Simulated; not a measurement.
Crystal: TaTl.

```
CELL_PARAMETERS angstrom
3.62212 0.00000 0.00000
0.00000 3.62212 0.00000
0.00000 0.00000 3.62212
ATOMIC_POSITIONS crystal
Ta 0.00000 0.00000 0.00000
Tl 0.50000 0.50000 0.50000
```

The cell was built by a generator and needn't be a form met in nature.

- Program: an electronic-structure code
- Task: relaxation of cell and atoms
- Functional: LDA
- Potentials or basis: built-in PAW
- Cutoff: 420 eV (not typed: the program's choice for these potentials)
- k mesh: 5 × 5 × 5
- Occupations: fermi-dirac, width 0.05 eV
- Spin: no spin polarisation

At the start: volume 23.76 Å³/atom.

Task: Where does the relaxation end?

Result: It ends after 6 steps and the volume is 19.11 Å³/atom (-19.6 %); space group Pm-3m (No. 221, to 0.05 Å).

The path:
```
step  energy change (eV)  largest force (eV/Å)  volume (Å³)
   1              0.0000                0.0000        47.52
   2             -0.6390                0.0000        40.90
   3             -0.6906                0.0000        36.72
   4             -0.7199                0.0000        38.41
   5             -0.7205                0.0000        38.21
   6             -0.7189                0.0000        38.21
```

Final structure:
```yaml
crystal:
  lattice:
    - [3.36816, 0.00000, 0.00000]
    - [0.00000, 3.36816, 0.00000]
    - [0.00000, 0.00000, 3.36816]
  atoms:
    - { symbol: Ta, position: [0.00000, 0.00000, 0.00000] }
    - { symbol: Tl, position: [0.50000, 0.50000, 0.50000] }
```

Caveat: the volume moved by over 15 %; the plane-wave basis is chosen anew once the cell has moved, so the energies of steps on either side of that aren't comparable; the PAW data sets come from PBE, with cores solved anew for the run's functional, which leaves a small shift of forces and pressure.

The LDA cell relaxation behind this (2 atoms in its input) took 2.6 s (wall time) on 2 threads of Arm Neoverse V1, with a peak memory of 0.29 GiB. Launch command: `dft run input.yaml --threads 2 --pin off --max-ram 5632MiB --backend cpu --events-out ev --progress --plain --runs-dir out`. The host was shared with other jobs. The program was a development build.
